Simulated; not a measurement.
# InGa15N16: gaps at several levels of theory, part 3 of 4

Aim: the gap, band edges and levels at named points of InGa15N16.

DFT PBEsol, scalar-relativistic, plane waves, PAW.

## 4. Full relaxation

The input, input.yaml:

```yaml
crystal:
  lattice:
    - [6.4086320545, -2.9e-09, 0.0]
    - [-3.2043160298, -5.5500381613, 0.0]
    - [0.0, 0.0, -10.4408965609]
  atoms:
    - { symbol: In, position: [0.8333333333, 0.1666666667, 0.4986999385] }
    - { symbol: Ga, position: [0.8333333333, 0.1666666667, 0.0005297557] }
    - { symbol: Ga, position: [0.3342402843, 0.1684805686, 0.5012484656] }
    - { symbol: Ga, position: [0.3325602909, 0.1651205818, 0.0001820941] }
    - { symbol: Ga, position: [0.8315194314, 0.6657597157, 0.5012484656] }
    - { symbol: Ga, position: [0.8348794182, 0.6674397091, 0.0001820941] }
    - { symbol: Ga, position: [0.3342402843, 0.6657597157, 0.5012484656] }
    - { symbol: Ga, position: [0.3325602909, 0.6674397091, 0.0001820941] }
    - { symbol: Ga, position: [0.1700005935, 0.3350002967, 0.2465954298] }
    - { symbol: Ga, position: [0.1696469327, 0.3348234664, 0.753637877] }
    - { symbol: Ga, position: [0.6649997033, 0.3350002967, 0.2465954298] }
    - { symbol: Ga, position: [0.6651765336, 0.3348234664, 0.753637877] }
    - { symbol: Ga, position: [0.1666666667, 0.8333333333, 0.251481119] }
    - { symbol: Ga, position: [0.1666666667, 0.8333333333, 0.750043755] }
    - { symbol: Ga, position: [0.6649997033, 0.8299994065, 0.2465954298] }
    - { symbol: Ga, position: [0.6651765336, 0.8303530673, 0.753637877] }
    - { symbol: "N", position: [0.8333333333, 0.1666666667, 0.2961706349] }
    - { symbol: "N", position: [0.8333333333, 0.1666666667, 0.8117713693] }
    - { symbol: "N", position: [0.3337223722, 0.1674447444, 0.3123203457] }
    - { symbol: "N", position: [0.3322070161, 0.1644140322, 0.8136849958] }
    - { symbol: "N", position: [0.8325552556, 0.6662776278, 0.3123203457] }
    - { symbol: "N", position: [0.8355859678, 0.6677929839, 0.8136849958] }
    - { symbol: "N", position: [0.3337223722, 0.6662776278, 0.3123203457] }
    - { symbol: "N", position: [0.3322070161, 0.6677929839, 0.8136849958] }
    - { symbol: "N", position: [0.1683504561, 0.3341752281, 0.0596987733] }
    - { symbol: "N", position: [0.1863939515, 0.3431969757, 0.568019182] }
    - { symbol: "N", position: [0.6658247719, 0.3341752281, 0.0596987733] }
    - { symbol: "N", position: [0.6568030243, 0.3431969757, 0.568019182] }
    - { symbol: "N", position: [0.1666666667, 0.8333333333, 0.0636788132] }
    - { symbol: "N", position: [0.1666666667, 0.8333333333, 0.561463124] }
    - { symbol: "N", position: [0.6658247719, 0.8316495439, 0.0596987733] }
    - { symbol: "N", position: [0.6568030243, 0.8136060485, 0.568019182] }
basis:
  ecutwfc: 420
kpoints:
  mp_grid: { grid: [6, 6, 4] }
hamiltonian:
  xc: pbesol
scf:
  occupations: { method: gaussian, width: 0.02 }
output:
  forces: true
  stress: true
  eigenvalues: true
  write_density: true
  write_potential: true
  elf: true
  volumetric_format: npy
relax:
  adjacent_minimum: "off"
  f_tol: 0.005
  max_steps: 80
  cell: { stress_tol: 0.05 }
```

Started as:

```console
> dft run input.yaml --threads 8 --pin off --max-ram 22528MiB --backend cpu --events-out ev --progress --plain --runs-dir out
```

Output:

```text
Warning: RAYON_NUM_THREADS=8 ignored (pool sized by the plan → 8); use --threads N
Engine: dft, x86_64-unknown-linux-gnu
Pseudopotentials: kind: paw
Pseudopotential: In, paw, valence charge 13, recommended cutoff 420 eV (normal), In.paw
Pseudopotential: Ga, paw, valence charge 13, recommended cutoff 420 eV (normal), Ga.paw
Pseudopotential: N, paw, valence charge 5, recommended cutoff 420 eV (normal), N.paw
Functional definition: PBEsol
  exchange = pbesol_x
  correlation = pbesol_c
Crystal: 32 atoms, lattice volume = 371.363 Å³
Basis set: ecut = 420 eV, 7295 PW (Γ), exchange–correlation on 90×90×144 points (8 copies of the dense FFT grid, shifted against one another)
Bands: 176, of which v1, the nominal top of the filled ones, is band 144 counted from 1 (143 counted from 0)
Symmetry: 6 space group operations
Space group: P3m1 (ITA 156), of the structure as read, at distance tolerance 7.2e-5 Å
k-points: 24 of 144 (time reversal used)
Non-local potential: In, projectors of the file, l = 0: 2, l = 1: 2, l = 2: 2, l = 3: 2
Non-local potential: Ga, projectors of the file, l = 0: 2, l = 1: 2, l = 2: 3, l = 3: 1
Non-local potential: N, projectors of the file, l = 0: 2, l = 1: 2, l = 2: 1
PAW form: soft (Blöchl's): semilocal exchange-correlation on the pseudo side does not see the compensation charge
PAW frozen core: In, regenerated for the run's functional, and the local potential with it (the file was generated under x = pbe(κ = 0.804, μ = 0.2195149727645171), c = pbe(β = 0.06672455060314922))
PAW frozen core: Ga, regenerated for the run's functional, and the local potential with it (the file was generated under x = pbe(κ = 0.804, μ = 0.2195149727645171), c = pbe(β = 0.06672455060314922))
PAW frozen core: N, regenerated for the run's functional, and the local potential with it (the file was generated under x = pbe(κ = 0.804, μ = 0.2195149727645171), c = pbe(β = 0.06672455060314922))
PAW one-centre angular grid: In, 590 points (default); XC on 64 Gauss nodes
PAW one-centre angular grid: Ga, 590 points (default); XC on 64 Gauss nodes
PAW one-centre angular grid: N, 110 points (default); XC on 64 Gauss nodes
Initial density: superposition of atomic densities (neutral atoms: chi_scale 0, normalization atom), corrected by the library's trained network
Initial wavefunctions: pseudopotential atomic-orbital guess
Functional: x = pbesol(κ = 0.804, μ = 0.12345679012345678), c = pbesol(β = 0.046)
SCF iter   1: F=—  HF=-67746.299745 eV  |F-HF|=—  |Δ(HF+E_count)|=         —  Δρ=1.29e-2  dr2=6.04e-1  ethr=1.77e-3  ⟨swp⟩=6.0  Hψ=15424  notcnv=0  defer=12
preconditioner: auto → Resta (q_TF=auto, 2.615 Å⁻¹)  ε∞=5.0  [insulator: Δε(μ)=1.523 eV  Ē_g=16.358 eV  σ=0.020 eV  W_gap=1.00  n_scr=110 (ndim 8)  ℏωp=32.7 eV  f_vac=0.008  D(μ)=0.00/eV (n_scr^D=0)  ε∞_Penn≈5.0]
SCF iter   2: F=—  HF=-67746.128558 eV  |F-HF|=—  |Δ(HF+E_count)|=   1.71e-1  Δρ=1.97e-3  dr2=1.42e-2  ethr=2.10e-4  ⟨swp⟩=2.0  Hψ=5927  notcnv=0  defer=638
SCF iter   3: F=—  HF=-67746.126521 eV  |F-HF|=—  |Δ(HF+E_count)|=   2.04e-3  Δρ=9.15e-4  dr2=2.57e-3  ethr=4.93e-6  ⟨swp⟩=2.0  Hψ=5025  notcnv=0  defer=638
SCF iter   4: F=—  HF=-67746.126658 eV  |F-HF|=—  |Δ(HF+E_count)|=   1.38e-4  Δρ=2.86e-4  dr2=3.04e-4  ethr=8.92e-7  ⟨swp⟩=2.1  Hψ=6550  notcnv=0  defer=638
SCF iter   5: F=—  HF=-67746.126526 eV  |F-HF|=—  |Δ(HF+E_count)|=   1.32e-4  Δρ=1.16e-4  dr2=3.57e-5  ethr=1.06e-7  ⟨swp⟩=2.0  Hψ=7017  notcnv=0  defer=638
SCF iter   6: F=—  HF=-67746.126460 eV  |F-HF|=—  |Δ(HF+E_count)|=   6.57e-5  Δρ=3.25e-5  dr2=3.53e-6  ethr=1.24e-8  ⟨swp⟩=2.0  Hψ=6525  notcnv=0  defer=638
SCF iter   7: F=—  HF=-67746.126462 eV  |F-HF|=—  |Δ(HF+E_count)|=   1.87e-6  Δρ=1.33e-5  dr2=6.16e-7  ethr=1.23e-9  ⟨swp⟩=2.0  Hψ=7068  notcnv=0  defer=638
SCF iter   8: F=-67746.126462 eV  HF=-67746.126462 eV  |F-HF|=4.60e-8  |Δ(HF+E_count)|=   2.04e-8  Δρ=4.19e-6  dr2=5.36e-8  ethr=3.47e-11  ⟨swp⟩=12.3  Hψ=32020  notcnv=0
SCF 1 converged in 8 iterations: F = -67746.126462 eV  dr2 = 5.36e-8
relax step   1: F+E_penalty+E_count = -67746.12646210 eV  Δ(F+E_penalty+E_count) = +0.000e0 eV  max|allowed force component| = 2.161e-2 eV/Å  Δτ_max = 0.0000 Å  P = +0.051 GPa  Ω = 371.363 Å³  (8 SCF iters, dr2 threshold 1.00e-7 eV, accepted)
[... 11 lines left out ...]
relax step   2: F+E_penalty+E_count = -67746.12630947 eV  Δ(F+E_penalty+E_count) = +1.526e-4 eV  max|allowed force component| = 7.125e-3 eV/Å  Δτ_max = 0.0008 Å  P = +0.018 GPa  Ω = 371.428 Å³  energy of the carried Pulay correction = -2.084e-4 eV  (5 SCF iters, dr2 threshold 2.92e-8 eV, accepted)
[... 9 lines left out ...]
relax step   3: F+E_penalty+E_count = -67746.12618723 eV  Δ(F+E_penalty+E_count) = +1.222e-4 eV  max|allowed force component| = 1.050e-3 eV/Å  Δτ_max = 0.0003 Å  P = -0.002 GPa  Ω = 371.470 Å³  energy of the carried Pulay correction = -3.416e-4 eV  (5 SCF iters, dr2 threshold 3.17e-9 eV, accepted)
[... 7 lines left out ...]
relax step   4: F+E_penalty+E_count = -67746.12661756 eV  Δ(F+E_penalty+E_count) = -4.303e-4 eV  max|allowed force component| = 1.062e-3 eV/Å  Δτ_max = 0.0000 Å  P = -0.001 GPa  Ω = 371.470 Å³  stress off target by 3.43e-3 GPa  SCF on the basis re-selected at this cell (its energy is not comparable with the rows above)  (4 SCF iters)
basis re-selected at this cell: Δ(F+E_penalty+E_count) = -4.303e-4 eV, ΔP = +0.001 GPa vs the last step (what re-selecting the basis moved, of the pressure what is left beyond the Pulay correction that the steps carried, after the strain that the cell walked since its last selection, with what the two solves' SCF thresholds leave and, on support functions, any second-order correction that the steps lacked; it is no measure of the basis error at this ecutwfc). This SCF's stress stands 3.43e-3 GPa from its target on what of the cell is left free (relax.cell.stress_tol is 5.00e-2 GPa) and its largest allowed force component is 1.06e-3 eV/Å (relax.f_tol is 5.00e-3 eV/Å): within both
SCF converged after 4 iterations
Free energy (F): -67746.126618 eV
Harris-Foulkes:  -67746.126618 eV  (|F-HF|=2.91e-11)
Internal energy: -67746.126618 eV  (E = F + TS)
E sigma→0 (E₀):  -67746.126618 eV
Fermi energy:    10.472567 eV
--- Per-component energies (eV) ---
  E_band       = -97.664186
  E_kinetic    = 4074.428736
  E_local      = -30573.676429  (includes V_loc(G=0)·N_el)
  E_nonlocal   = 7549.672158
  E_hartree    = 13960.230377
  E_xc         = -2187.063046
  E_vxc        = -2182.411852  (∫ρ·V_xc dr)
  E_paw        = -35350.723942  (= ΣΔE_a)
  E_vpaw       = -6886.137633  (= ΣTr[D̂ρ^β])
  E_aug_tail   = 0.000638  (compensation charges beyond the density's cutoff)
  E_ewald      = -25232.625260
  E_core_change = 13.630151  (= ΣΔE_core)
  E_smearing   = -0.000000  (= −TS)
  E_closure    = 0.000000  (closes the sum)
  Σ components = -67746.126618   (vs F -67746.126618, Δ=0.00e0)
--- Forces (eV/Å), atoms counted from 1 ---
  atom   1  In     0.00000000    -0.00000000    -0.00052606
  atom   2  Ga     0.00000000     0.00000000     0.00106182
  atom   3  Ga     0.00000000     0.00045162     0.00000237
  atom   4  Ga    -0.00000000    -0.00012506    -0.00092561
  atom   5  Ga     0.00039112    -0.00022581     0.00000237
  atom   6  Ga    -0.00010830     0.00006253    -0.00092561
  atom   7  Ga    -0.00039112    -0.00022581     0.00000237
  atom   8  Ga     0.00010830     0.00006253    -0.00092561
  atom   9  Ga     0.00015628    -0.00009023    -0.00025918
  atom  10  Ga     0.00027122    -0.00015659    -0.00008162
  atom  11  Ga    -0.00015628    -0.00009023    -0.00025918
  atom  12  Ga    -0.00027122    -0.00015659    -0.00008162
  atom  13  Ga    -0.00000000     0.00000000    -0.00005624
  atom  14  Ga    -0.00000000     0.00000000    -0.00091808
  atom  15  Ga     0.00000000     0.00018046    -0.00025918
  atom  16  Ga     0.00000000     0.00031318    -0.00008162
  atom  17  N      0.00000000    -0.00000000    -0.00003821
  atom  18  N      0.00000000    -0.00000000    -0.00037753
  atom  19  N      0.00000000     0.00007893    -0.00017659
  atom  20  N      0.00000000     0.00010303     0.00056282
  atom  21  N      0.00006835    -0.00003946    -0.00017659
  atom  22  N      0.00008923    -0.00005151     0.00056282
  atom  23  N     -0.00006835    -0.00003946    -0.00017659
  atom  24  N     -0.00008923    -0.00005151     0.00056282
  atom  25  N      0.00023753    -0.00013714     0.00058166
  atom  26  N      0.00029371    -0.00016957     0.00008083
  atom  27  N     -0.00023753    -0.00013714     0.00058166
  atom  28  N     -0.00029371    -0.00016957     0.00008083
  atom  29  N     -0.00000000     0.00000000     0.00058373
  atom  30  N     -0.00000000     0.00000000     0.00092178
  atom  31  N      0.00000000     0.00027427     0.00058166
  atom  32  N      0.00000000     0.00033914     0.00008083
  max |Σ_I F_I| component: 5.27e-6 eV/Å
--- Stress (GPa, compression-positive) ---
       -0.003426      -0.000000      -0.000000
       -0.000000      -0.003426       0.000000
       -0.000000       0.000000       0.003412
  P = ⅓ Tr σ = -0.0011 GPa (-0.011 kbar)
--- Band table (eV; the first three rows and the last of 24) ---
  k-point 0: bands = ["-6.2863", "-5.7817", "-5.7231", "-5.4915", "-5.4915", "-5.4605", "-5.3934", "-5.3574", "-5.3574", "-5.2858", "-5.2858", "-5.2852", "-5.2635", "-5.2635", "-5.2573", "-5.2152", "-3.8719", "-3.8719", "-3.8652", "-3.8428", "-3.8428", "-3.8271", "-3.8271", "-3.8221", "-3.8142", "-3.8142", "-3.8047", "-3.8047", "-3.7987", "-3.7867", "-3.7867", "-3.7866", "-3.7803", "-3.7803", "-3.7726", "-3.7649", "-3.7649", "-3.6973", "-3.6973", "-3.6940", "-3.6940", "-3.6874", "-3.6796", "-3.6751", "-3.6498", "-3.6498", "-3.6426", "-3.6426", "-3.6328", "-3.6154", "-3.6154", "-3.5961", "-3.5943", "-3.5943", "-3.5930", "-3.5795", "-3.5795", "-3.5665", "-3.5665", "-3.5651", "-3.5516", "-3.5516", "-3.5491", "-3.5448", "-3.5448", "-3.5351", "-3.5351", "-3.5215", "-3.5175", "-3.5175", "-3.5119", "-3.5119", "-3.5073", "-3.5017", "-3.4849", "-3.4819", "-3.4819", "-3.4601", "-3.3838", "-3.3838", "-3.3602", "-3.2050", "-3.2050", "-2.3212", "-2.3212", "-2.3118", "-2.2133", "-2.1310", "-2.1310", "-2.1107", "-2.0385", "-1.9785", "-1.9785", "-1.7306", "-1.6291", "-1.6291", "2.5520", "2.9566", "2.9848", "2.9848", "3.0054", "3.0054", "3.0619", "3.1094", "3.1094", "3.4565", "4.3114", "4.3114", "4.4357", "5.3592", "5.3592", "5.5048", "5.7558", "5.8028", "6.8303", "6.8718", "6.8718", "7.3646", "7.3646", "7.3883", "7.6245", "7.6245", "7.6249", "7.6540", "7.6651", "7.6651", "7.6936", "7.6936", "7.7293", "7.7961", "7.7961", "7.9563", "8.5334", "8.5334", "8.5964", "8.6832", "8.6832", "9.0399", "9.0399", "9.2025", "9.2025", "9.5760", "9.6612", "9.6612", "11.2837", "13.5010", "13.6162", "13.6748", "13.8062", "13.8062", "13.8249", "13.8375", "13.8375", "14.0290", "14.4898", "14.4898", "14.6674", "14.8959", "15.0002", "15.0002", "15.5122", "15.5122", "15.5460", "17.0962", "17.1101", "17.1101", "17.2194", "17.4445", "17.4445", "17.7404", "17.9156", "18.0662", "18.0662", "18.1336", "18.6524", "19.1299"]
[... 3 lines left out ...]
--- Relaxed structure (3 steps of the walk, 3 accepted, 1 SCFs on fresh bases) ---
  F+E_penalty+E_count = -67746.12661756 eV   max|allowed force component| = 1.062e-3 eV/Å   (the final SCF, on the basis selected at the relaxed cell)
  cell:  # Å, volume = 371.4698 Å³
    - [6.409445123121551, -2.9226137828028816e-9, 6.554797204135563e-20]
    - [-3.204722564091834, -5.550742299324236, -9.832195803614657e-20]
    - [-1.0679027761275675e-19, -1.2331079089080106e-19, -10.441237942777143]
  atoms:
    - { symbol: In, position: [0.8333333333333334, 0.1666666666666666, 0.49877763600575614] }
    - { symbol: Ga, position: [0.8333333333333334, 0.1666666666666666, 0.0005187594194804363] }
    - { symbol: Ga, position: [0.3342200083059865, 0.168440016611973, 0.5012414398554212] }
    - { symbol: Ga, position: [0.3325673486958765, 0.16513469739175296, 0.00019298840606314814] }
    - { symbol: Ga, position: [0.8315599833880268, 0.6657799916940134, 0.5012414398554212] }
    - { symbol: Ga, position: [0.8348653026082469, 0.6674326513041232, 0.00019298840606314814] }
    - { symbol: Ga, position: [0.33422000830598647, 0.6657799916940133, 0.5012414398554212] }
    - { symbol: Ga, position: [0.3325673486958765, 0.6674326513041233, 0.00019298840606314814] }
    - { symbol: Ga, position: [0.169907614636923, 0.33495380731846147, 0.24658531205752351] }
    - { symbol: Ga, position: [0.16964248803232435, 0.3348212440161621, 0.753663802893251] }
    - { symbol: Ga, position: [0.6650461926815385, 0.3349538073184614, 0.24658531205752351] }
    - { symbol: Ga, position: [0.6651787559838379, 0.3348212440161621, 0.753663802893251] }
    - { symbol: Ga, position: [0.16666666666666674, 0.8333333333333333, 0.25147288140332547] }
    - { symbol: Ga, position: [0.16666666666666674, 0.8333333333333333, 0.7501452657050454] }
    - { symbol: Ga, position: [0.6650461926815385, 0.8300923853630766, 0.24658531205752351] }
    - { symbol: Ga, position: [0.6651787559838378, 0.8303575119676755, 0.753663802893251] }
    - { symbol: N, position: [0.8333333333333334, 0.1666666666666666, 0.29609397319188346] }
    - { symbol: N, position: [0.8333333333333334, 0.1666666666666666, 0.8117749098916515] }
    - { symbol: N, position: [0.3337323396995066, 0.16746467939901313, 0.3122967752786811] }
    - { symbol: N, position: [0.3322319137877171, 0.16446382757543435, 0.8136560021304964] }
    - { symbol: N, position: [0.8325353206009869, 0.6662676603004933, 0.3122967752786811] }
    - { symbol: N, position: [0.8355361724245657, 0.6677680862122826, 0.8136560021304964] }
    - { symbol: N, position: [0.3337323396995066, 0.6662676603004932, 0.3122967752786811] }
    - { symbol: N, position: [0.3322319137877171, 0.6677680862122826, 0.8136560021304964] }
    - { symbol: N, position: [0.16830327772442388, 0.33415163886221183, 0.05969424017097054] }
    - { symbol: N, position: [0.18633870850860387, 0.3431693542543019, 0.5680166516016966] }
    - { symbol: N, position: [0.6658483611377881, 0.33415163886221183, 0.05969424017097054] }
    - { symbol: N, position: [0.6568306457456982, 0.34316935425430184, 0.5680166516016966] }
    - { symbol: N, position: [0.16666666666666674, 0.8333333333333333, 0.06367521882129035] }
    - { symbol: N, position: [0.16666666666666674, 0.8333333333333333, 0.5614997178792572] }
    - { symbol: N, position: [0.6658483611377881, 0.8316967222755759, 0.05969424017097054] }
    - { symbol: N, position: [0.6568306457456982, 0.813661291491396, 0.5680166516016966] }
```


The steps of the relaxation:

| step | energy from step 1 (eV/cell) | largest force component (eV/Å) | pressure (GPa) | volume (Å³) |
| --- | --- | --- | --- | --- |
| 1 | 0.0000 | 0.0216 | 0.05 | 371.36 |
| 2 | 0.0002 | 0.0071 | 0.02 | 371.43 |
| 3 | 0.0003 | 0.0010 | 0.00 | 371.47 |
| 4 | -0.0002 | 0.0011 | 0.00 | 371.47 |

Step 1 is the start. Step 4 repeats the geometry before it on a plane-wave basis chosen anew for that cell, so its energy need not be comparable with the rows above.

|  | before | after | change |
| --- | --- | --- | --- |
| a (Å) | 6.409 | 6.409 | 0.0 % |
| b (Å) | 6.409 | 6.409 | 0.0 % |
| c (Å) | 10.441 | 10.441 | 0.0 % |
| volume (Å³/atom) | 11.61 | 11.61 | 0.0 % |
| shortest distance (Å) | 1.923 | 1.924 | 0.0 % |
| space group (0.01 Å) | P3m1 | P3m1 | same |

Forces and stress were held to the start's 6 operations: a distortion of lower symmetry was not tested.

Density in a lattice plane of the grid's cell (edges 6.41 and 10.44 Å, at 0.164 of the third edge), which holds In and Ga and N.

Ten even steps from ' ' (0.07 e/Å³) to '@' (35.39 e/Å³):
```
                            
                            
                            
                            
                            
                            
                            
                            
                        ..  
        ++%%          ::--  
                        ..  
                            
                            
                            
                            
                            
                            
                            
                        ..  
        ++@@          ++@@  
```
Columns run along the first of these edges and rows up along the second, over one cell in 14 and 20 even steps from the bottom left corner. Atoms in the plane (fractional): In at (0.83, 0.50), Ga at (0.83, 0.00), Ga at (0.33, 0.50), Ga at (0.33, 0.00), N at (0.83, 0.30), N at (0.83, 0.81), N at (0.33, 0.31), N at (0.33, 0.81).

ELF in the same plane.

Ten even steps from '0' (0.00) to '9' (0.81):
```
11121121112112
20146752014665
51389895138989
52396395239639
32279983227998
12123321212332
13210002321000
36532225652222
26631125742112
24420013422001
21121121113112
10147752012222
41388895127998
52496395239529
32279983238999
22223322223664
12210001321000
46532224652122
57631125763112
35420013542011
```
Columns run along the first of these edges and rows up along the second, over one cell in 14 and 20 even steps from the bottom left corner. Atoms in the plane (fractional): In at (0.83, 0.50), Ga at (0.83, 0.00), Ga at (0.33, 0.50), Ga at (0.33, 0.00), N at (0.83, 0.30), N at (0.83, 0.81), N at (0.33, 0.31), N at (0.33, 0.81).

Both are smooth fields of the valence electrons: close to the nuclei they are not physical.

Outside the cores ELF peaks at 0.87 on the N–Ga line, 0.7 Å from N; 0.85 in the shell around N, 0.6 Å from N; 0.83 on the N–In line, 0.7 Å from N.

(Part 3 of 4 ends here.)

Timing: 5 timed runs behind this (inputs of 32 atoms) took 4.4 to 76 s of wall time each (median 45 s), on 8 threads of Intel Xeon 6975P-C (Granite Rapids). Among them: PBEsol single point, 4.4 s; PBEsol cell relaxation (2 runs), 45 to 63 s each. The times give a sense of scale, and aren't a controlled comparison. The hosts were shared, and the program was a development build.
